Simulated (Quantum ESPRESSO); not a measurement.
# TiSe (Pm-3m) in Quantum ESPRESSO: notebook

Runs on TiSe. Level: LDA. Tasks: phonons.

All numbers are computed with Quantum ESPRESSO 7.5; they aren't measurements. Logs are shortened: lines on timing, memory, paths and dates and some standing lists are left out, and cuts for length are marked.

**1. The structure**

The structure is cubic, space group Pm-3m (No. 221). The conventional cell has a = 3.403 Å, b = 3.403 Å, c = 3.403 Å, α = 90.00°, β = 90.00°, γ = 90.00°. Ti (site symmetry m-3m) has 8 Se at 2.95 Å as nearest neighbours. Se (site symmetry m-3m) has 8 Ti at 2.95 Å as nearest neighbours.

The cell comes from a database or a generator and needn't be the stable form of this composition.

**2. Phonons, LDA**

File pw.in:

```
&CONTROL
  calculation = 'scf'
  prefix = 'pwscf'
  outdir = './tmp'
  pseudo_dir = './pseudo'
  tprnfor = .true.
  tstress = .true.
  disk_io = 'low'
/
&SYSTEM
  ibrav = 0
  nat = 2
  ntyp = 2
  ecutwfc = 45
  ecutrho = 360
  nbnd = 15
  occupations = 'smearing'
  smearing = 'mv'
  degauss = 0.01469973
/
&ELECTRONS
  conv_thr = 4d-10
  electron_maxstep = 120
  mixing_beta = 0.5
/
ATOMIC_SPECIES
Ti    47.8670 ti_lda_v1.4.uspp.F.UPF
Se    78.9710 se_lda_v1.uspp.F.UPF
CELL_PARAMETERS angstrom
   3.4034008100    0.0000000000    0.0000000000
   0.0000000000    3.4034008100    0.0000000000
   0.0000000000    0.0000000000    3.4034008100
ATOMIC_POSITIONS crystal
Ti     0.0000000000    0.0000000000    0.0000000000
Se     0.5000000000    0.5000000000    0.5000000000
K_POINTS automatic
8 8 8 0 0 0
```

File relax.in:

```
&CONTROL
  calculation = 'vc-relax'
  prefix = 'pwscf'
  outdir = './tmp'
  pseudo_dir = './pseudo'
  tprnfor = .true.
  tstress = .true.
  disk_io = 'low'
  nstep = 40
  forc_conv_thr = 0.0001
  etot_conv_thr = 1d-06
/
&SYSTEM
  ibrav = 0
  nat = 2
  ntyp = 2
  ecutwfc = 45
  ecutrho = 360
  nbnd = 15
  occupations = 'smearing'
  smearing = 'mv'
  degauss = 0.01469973
/
&ELECTRONS
  conv_thr = 4d-10
  electron_maxstep = 120
  mixing_beta = 0.5
/
&IONS
  ion_dynamics = 'bfgs'
/
&CELL
  cell_dynamics = 'bfgs'
  press = 0
  press_conv_thr = 0.2
/
ATOMIC_SPECIES
Ti    47.8670 ti_lda_v1.4.uspp.F.UPF
Se    78.9710 se_lda_v1.uspp.F.UPF
CELL_PARAMETERS angstrom
   3.4034008100    0.0000000000    0.0000000000
   0.0000000000    3.4034008100    0.0000000000
   0.0000000000    0.0000000000    3.4034008100
ATOMIC_POSITIONS crystal
Ti     0.0000000000    0.0000000000    0.0000000000
Se     0.5000000000    0.5000000000    0.5000000000
K_POINTS automatic
8 8 8 0 0 0
```

File scf2.in:

```
&CONTROL
  calculation = 'scf'
  prefix = 'pwscf'
  outdir = './tmp'
  pseudo_dir = './pseudo'
  tprnfor = .true.
  tstress = .true.
  disk_io = 'low'
/
&SYSTEM
  ibrav = 0
  nat = 2
  ntyp = 2
  ecutwfc = 45
  ecutrho = 360
  nbnd = 15
  occupations = 'smearing'
  smearing = 'mv'
  degauss = 0.01469973
/
&ELECTRONS
  conv_thr = 1d-13
  electron_maxstep = 120
  mixing_beta = 0.5
  startingpot = 'file'
  startingwfc = 'file'
/
ATOMIC_SPECIES
Ti    47.8670 ti_lda_v1.4.uspp.F.UPF
Se    78.9710 se_lda_v1.uspp.F.UPF
CELL_PARAMETERS angstrom
   3.1261558157    0.0000000000    0.0000000000
   0.0000000000    3.1261558157    0.0000000000
   0.0000000000    0.0000000000    3.1261558157
ATOMIC_POSITIONS crystal
Ti     0.0000000000    0.0000000000    0.0000000000
Se     0.5000000000    0.5000000000    0.5000000000
K_POINTS automatic
8 8 8 0 0 0
```

File ph.in:

```
phonons of TiSe
&INPUTPH
  prefix = 'pwscf'
  outdir = './tmp'
  tr2_ph = 1d-18
  fildyn = 'dyn'
  niter_ph = 90
  alpha_mix(1) = 0.4
/
0.0000000000 0.0000000000 0.0000000000
```

File dynmat.in:

```
&INPUT
  fildyn = 'dyn'
  asr = 'crystal'
  filout = 'dynmat.disp'
  fileig = 'dynmat.eig'
/
```

Potentials or basis: GBRV 1.5 LDA.

The run is started by

```bash
$ OMP_NUM_THREADS=1 pw.x -in pw.in > pw.out
$ OMP_NUM_THREADS=1 pw.x -in relax.in > relax.out
$ OMP_NUM_THREADS=1 pw.x -in scf2.in > scf2.out
$ OMP_NUM_THREADS=1 ph.x -in ph.in > ph.out
$ OMP_NUM_THREADS=1 dynmat.x -in dynmat.in > dynmat.out
```

pw.out:

```text
This program is part of the open-source Quantum ESPRESSO suite
     for quantum simulation of materials; please cite
[... 9 lines left out ...]
     --------------------
     sticks:   dense  smooth     PW     G-vecs:    dense   smooth      PW
     Sum        1201     593    185                30839    10827    1935

     Using Slab Decomposition

     bravais-lattice index     =            0
     lattice parameter (alat)  =       6.4315  a.u.
     unit-cell volume          =     266.0332 (a.u.)^3
     number of atoms/cell      =            2
     number of atomic types    =            2
     number of electrons       =        18.00
     number of Kohn-Sham states=           15
     kinetic-energy cutoff     =      45.0000  Ry
     charge density cutoff     =     360.0000  Ry
     scf convergence threshold =      4.0E-10
     mixing beta               =       0.5000
     number of iterations used =            8  plain     mixing
     Exchange-correlation= SLA  PZ   NOGX NOGC
                           (   1   1   0   0   0   0   0)

     celldm(1)=   6.431495  celldm(2)=   0.000000  celldm(3)=   0.000000
     celldm(4)=   0.000000  celldm(5)=   0.000000  celldm(6)=   0.000000

     crystal axes: (cart. coord. in units of alat)
               a(1) = (   1.000000   0.000000   0.000000 )
               a(2) = (   0.000000   1.000000   0.000000 )
               a(3) = (   0.000000   0.000000   1.000000 )

     reciprocal axes: (cart. coord. in units 2 pi/alat)
               b(1) = (  1.000000  0.000000  0.000000 )
               b(2) = (  0.000000  1.000000  0.000000 )
               b(3) = (  0.000000  0.000000  1.000000 )

     PseudoPot. # 1 for Ti read from file:
     ti_lda_v1.4.uspp.F.UPF
     Pseudo is Ultrasoft + core correction, Zval = 12.0
     Generated by new atomic code, or converted to UPF format
     Using radial grid of  851 points,  6 beta functions with:
                l(1) =   0
                l(2) =   0
                l(3) =   1
                l(4) =   1
                l(5) =   2
                l(6) =   2
     Q(r) pseudized with  6 coefficients,  rinner =    1.000   1.000   1.000
                                                       1.000   1.000

     PseudoPot. # 2 for Se read from file:
     se_lda_v1.uspp.F.UPF
     Pseudo is Ultrasoft + core correction, Zval =  6.0
     Generated by new atomic code, or converted to UPF format
     Using radial grid of  877 points,  6 beta functions with:
                l(1) =   0
                l(2) =   0
                l(3) =   1
                l(4) =   1
                l(5) =   2
                l(6) =   2
     Q(r) pseudized with  8 coefficients,  rinner =    1.300   1.300   1.300
                                                       1.300   1.300

     atomic species   valence    mass     pseudopotential
     Ti               12.00    47.86700     Ti( 1.00)
     Se                6.00    78.97100     Se( 1.00)

     48 Sym. Ops., with inversion, found

   Cartesian axes

     site n.     atom                  positions (alat units)
         1        Ti     tau(   1) = (   0.0000000   0.0000000   0.0000000  )
         2        Se     tau(   2) = (   0.5000000   0.5000000   0.5000000  )

     number of k points=    35  Marzari-Vanderbilt smearing, width (Ry)=  0.0147
                       cart. coord. in units 2pi/alat
        k(    1) = (   0.0000000   0.0000000   0.0000000), wk =   0.0039062
        k(    2) = (   0.0000000   0.0000000   0.1250000), wk =   0.0234375
        k(    3) = (   0.0000000   0.0000000   0.2500000), wk =   0.0234375
        k(    4) = (   0.0000000   0.0000000   0.3750000), wk =   0.0234375
        k(    5) = (   0.0000000   0.0000000  -0.5000000), wk =   0.0117188
        k(    6) = (   0.0000000   0.1250000   0.1250000), wk =   0.0468750
[... 27 lines left out ...]
        k(   34) = (   0.3750000  -0.5000000  -0.5000000), wk =   0.0234375
        k(   35) = (  -0.5000000  -0.5000000  -0.5000000), wk =   0.0039062

     Dense  grid:    30839 G-vectors     FFT dimensions: (  40,  40,  40)

     Smooth grid:    10827 G-vectors     FFT dimensions: (  27,  27,  27)

     Check: negative core charge=   -0.000007

     Initial potential from superposition of free atoms

     starting charge      16.9999, renormalised to      18.0000

     negative rho (up, down):  7.935E-04 0.000E+00
     Starting wfcs are   14 randomized atomic wfcs +    1 random wfcs

     Self-consistent Calculation

     iteration #  1     ecut=    45.00 Ry     beta= 0.50
     Davidson diagonalization with overlap
     ethr =  1.00E-02,  avg # of iterations =  4.2

     negative rho (up, down):  7.399E-04 0.000E+00

     total energy              =    -162.45930180 Ry
     estimated scf accuracy    <       0.19032675 Ry

     iteration #  2     ecut=    45.00 Ry     beta= 0.50
     Davidson diagonalization with overlap
     ethr =  1.06E-03,  avg # of iterations =  2.8

     negative rho (up, down):  6.265E-04 0.000E+00

     total energy              =    -162.46391935 Ry
     estimated scf accuracy    <       0.26960241 Ry
[... 64 lines left out ...]
     iteration # 10     ecut=    45.00 Ry     beta= 0.50
     Davidson diagonalization with overlap
     ethr =  6.90E-12,  avg # of iterations =  4.9

     negative rho (up, down):  4.880E-04 0.000E+00

     total energy              =    -162.52230372 Ry
     estimated scf accuracy    <          7.5E-10 Ry

     iteration # 11     ecut=    45.00 Ry     beta= 0.50
     Davidson diagonalization with overlap
     ethr =  4.15E-12,  avg # of iterations =  1.0

     negative rho (up, down):  4.880E-04 0.000E+00

     End of self-consistent calculation

          k = 0.0000 0.0000 0.0000 (  1357 PWs)   bands (ev):

   -46.6390 -23.1442 -23.1442 -23.1442  -4.3370   8.8135   8.8135   8.8135
     9.1568   9.1568  11.4163  11.4163  11.4163  11.7236  18.0682

          k = 0.0000 0.0000 0.1250 (  1353 PWs)   bands (ev):

   -46.6381 -23.1563 -23.1431 -23.1431  -4.2156   7.2989   8.7098   8.7098
     9.2340   9.8581  11.4353  11.6249  11.6249  12.6229  17.8878

          k = 0.0000 0.0000 0.2500 (  1346 PWs)   bands (ev):

   -46.6360 -23.1852 -23.1405 -23.1405  -3.8934   5.4977   8.4917   8.4917
     9.4331  10.6206  11.4817  12.1487  12.1487  13.7696  17.4239

          k = 0.0000 0.0000 0.3750 (  1362 PWs)   bands (ev):

   -46.6339 -23.2141 -23.1378 -23.1378  -3.5150   4.1540   8.3038   8.3038
     9.6539  11.5093  11.5290  12.7562  12.7562  14.3405  16.9230
[... 38 lines left out ...]
   -46.6301 -23.2200 -23.1755 -23.1334  -3.0639   4.3182   6.6305   8.8058
     9.7788  11.0593  11.4693  11.9376  12.2268  14.5746  16.7482

          k = 0.0000 0.3750 0.3750 (  1350 PWs)   bands (ev):

   -46.6289 -23.2050 -23.2038 -23.1321  -2.9596   5.1709   5.5771   9.2305
     9.5809  10.7648  11.1240  11.7637  11.9115  14.0884  17.6114

          k = 0.0000 0.3750-0.5000 (  1358 PWs)   bands (ev):

   -46.6281 -23.2157 -23.2027 -23.1311  -2.8465   4.9627   5.6821   9.3367
     9.4714  10.7687  11.0482  11.3730  12.0369  13.8415  18.0032

          k = 0.0000-0.5000-0.5000 (  1356 PWs)   bands (ev):

   -46.6272 -23.2140 -23.2140 -23.1301  -2.7484   5.3157   5.3157   8.9755
    10.1075  10.6580  10.6580  10.9108  12.1333  13.6852  19.2426

          k = 0.1250 0.1250 0.1250 (  1349 PWs)   bands (ev):

   -46.6364 -23.1551 -23.1533 -23.1533  -3.9862   7.2095   7.5506   7.5506
    10.1813  10.1813  11.5447  11.6016  11.6016  14.3192  18.6125

          k = 0.1250 0.1250 0.2500 (  1351 PWs)   bands (ev):

   -46.6343 -23.1825 -23.1516 -23.1505  -3.6885   5.7281   7.5833   7.6734
     9.9761  10.7973  11.2803  11.7872  12.1856  15.2289  18.5377

          k = 0.1250 0.1250 0.3750 (  1350 PWs)   bands (ev):

   -46.6322 -23.2108 -23.1487 -23.1477  -3.3429   4.4687   7.5963   7.9754
     9.9002  11.0802  11.4779  11.8936  12.7621  15.5967  17.0869
[... 18 lines left out ...]
   -46.6293 -23.2184 -23.1743 -23.1445  -2.9759   4.4426   6.6299   8.2347
     9.9422  10.8478  11.0084  12.0239  12.7814  14.7419  17.0495

          k = 0.1250 0.3750 0.3750 (  1358 PWs)   bands (ev):

   -46.6281 -23.2036 -23.2024 -23.1431  -2.8633   5.2645   5.5767   8.3544
     9.7873  10.8090  10.8951  11.9859  12.3549  14.2009  17.3063

          k = 0.1250 0.3750-0.5000 (  1354 PWs)   bands (ev):

   -46.6273 -23.2142 -23.2013 -23.1420  -2.7474   5.0114   5.6789   8.5309
     9.5479  10.7889  10.7975  12.0759  12.2679  13.9051  17.6813

          k = 0.1250-0.5000-0.5000 (  1368 PWs)   bands (ev):

   -46.6264 -23.2125 -23.2125 -23.1410  -2.6439   5.3071   5.3071   8.6696
     9.2528  10.7876  10.7876  11.9641  12.1396  13.6772  17.9888

          k = 0.2500 0.2500 0.2500 (  1346 PWs)   bands (ev):

   -46.6302 -23.1781 -23.1747 -23.1747  -3.1689   6.2607   6.3959   6.3959
    10.4946  10.4946  11.1743  12.2414  12.2414  15.1455  17.9336

          k = 0.2500 0.2500 0.3750 (  1358 PWs)   bands (ev):

   -46.6281 -23.2032 -23.1736 -23.1716  -2.8799   5.1983   6.4265   6.9074
    10.3795  10.6637  10.9029  12.1117  12.7836  14.9094  16.5316

          k = 0.2500 0.2500-0.5000 (  1356 PWs)   bands (ev):

   -46.6273 -23.2145 -23.1723 -23.1703  -2.7464   4.7634   6.4371   7.2261
    10.3537  10.4903  10.8633  12.1351  13.0702  14.9240  15.9326

          k = 0.2500 0.3750 0.3750 (  1367 PWs)   bands (ev):

   -46.6261 -23.2001 -23.1989 -23.1696  -2.6105   5.4879   5.5729   6.8822
    10.2886  10.8353  10.9432  12.2186  12.7811  14.4345  15.9524

          k = 0.2500 0.3750-0.5000 (  1362 PWs)   bands (ev):

   -46.6253 -23.2106 -23.1980 -23.1683  -2.4866   5.1216   5.6630   6.9849
    10.1527  10.9210  11.0334  12.1763  12.9255  14.0666  15.9068

          k = 0.2500-0.5000-0.5000 (  1360 PWs)   bands (ev):

   -46.6244 -23.2089 -23.2089 -23.1671  -2.3676   5.2843   5.2843   6.9731
    10.0442  11.1937  11.1937  12.1549  12.7397  13.6108  16.0944

          k = 0.3750 0.3750 0.3750 (  1361 PWs)   bands (ev):

   -46.6241 -23.1970 -23.1955 -23.1955  -2.3207   5.5649   5.5649   5.8765
    10.8145  11.1117  11.1117  12.6646  12.6646  14.4996  15.0250

          k = 0.3750 0.3750-0.5000 (  1372 PWs)   bands (ev):

   -46.6233 -23.2069 -23.1950 -23.1941  -2.1864   5.2209   5.5604   5.8769
    10.9919  11.1882  11.5321  12.2921  13.1500  14.1282  14.3535

          k = 0.3750-0.5000-0.5000 (  1368 PWs)   bands (ev):

   -46.6224 -23.2054 -23.2054 -23.1931  -2.0466   5.2587   5.2587   5.7196
    11.2021  11.9081  11.9081  12.1703  13.0889  13.3300  14.3977

          k =-0.5000-0.5000-0.5000 (  1376 PWs)   bands (ev):

   -46.6216 -23.2039 -23.2039 -23.2039  -1.8957   5.2472   5.2472   5.2472
    12.1767  12.1767  12.7824  12.7824  13.1866  13.1866  13.1866

     the Fermi energy is    10.4728 ev

!    total energy              =    -162.52230372 Ry
     estimated scf accuracy    <          1.0E-10 Ry
     smearing contrib. (-TS)   =       0.00035474 Ry
     internal energy E=F+TS    =    -162.52265846 Ry

     The total energy is F=E-TS. E is the sum of the following terms:
     one-electron contribution =     -48.75411089 Ry
     hartree contribution      =      30.67095034 Ry
     xc contribution           =     -47.07608788 Ry
     ewald contribution        =     -97.36341003 Ry

     convergence has been achieved in  11 iterations

     negative rho (up, down):  4.880E-04 0.000E+00

     Forces acting on atoms (cartesian axes, Ry/au):

     atom    1 type  1   force =     0.00000000    0.00000000    0.00000000
     atom    2 type  2   force =     0.00000000    0.00000000    0.00000000

     Total force =     0.000000     Total SCF correction =     0.000000

     Computing stress (Cartesian axis) and pressure

     negative rho (up, down):  4.880E-04 0.000E+00
          total   stress  (Ry/bohr**3)                   (kbar)     P=     -206.11
  -0.00140108   0.00000000   0.00000000         -206.11        0.00        0.00
   0.00000000  -0.00140108   0.00000000            0.00     -206.11        0.00
   0.00000000   0.00000000  -0.00140108            0.00        0.00     -206.11

=------------------------------------------------------------------------------=
   JOB DONE.
=------------------------------------------------------------------------------=
```

Run time: 95 s. Hardware: 1 thread of AMD EPYC 9R45 (Zen 5), shared host; peak memory 0.15 GiB.

What came out:

- Free energy: -2211.9448 eV
- Relaxed volume: 15.28 Å³/atom
- Relaxed cell: a = 3.126 Å, b = 3.126 Å, c = 3.126 Å, α = 90.00°, β = 90.00°, γ = 90.00°
- Space group after relaxing (to 0.05 Å): Pm-3m (No. 221)
- Pressure after relaxing: 0.0 GPa
- Band gap on the k mesh: none (metal or under the smearing width)
- Highest phonon frequency at Γ: 160 cm⁻¹

Step by step:
```csv
step,energy change (eV),largest force (eV/Å),pressure (GPa),volume (Å³)
1,0.0000,0.0000,-20.61,39.42
2,-0.4545,0.0000,-15.13,35.42
3,-0.7112,0.0000,2.97,29.95
4,-0.7164,0.0000,-0.80,30.73
5,-0.7168,0.0000,-0.03,30.56
6,-0.7168,0.0000,0.00,30.55
```

Final structure:
```cif
data_structure
_symmetry_space_group_name_H-M 'P 1'
_symmetry_Int_Tables_number 1
_cell_length_a 3.1262
_cell_length_b 3.1262
_cell_length_c 3.1262
_cell_angle_alpha 90.000
_cell_angle_beta 90.000
_cell_angle_gamma 90.000
_cell_volume 30.55
loop_
_atom_site_label
_atom_site_type_symbol
_atom_site_fract_x
_atom_site_fract_y
_atom_site_fract_z
_atom_site_occupancy
Ti1 Ti 0.00000 0.00000 0.00000 1
Se1 Se 0.50000 0.50000 0.50000 1
```

Phonon frequencies in cm⁻¹ (negative: imaginary):
```tsv
q point	frequencies
(0.000, 0.000, 0.000)	-9 -9 -9 160 160 160
```

Optical modes at Γ, degenerate ones joined:
| cm⁻¹ | components | symmetry | active in |
| --- | --- | --- | --- |
| 160 | 3 | T1u | IR |

Caveat: the mesh is thin for the phonons of a metal; the volume moved by over 15 % at a fixed basis, so the end points are rough.

[end of part 1 of 4]
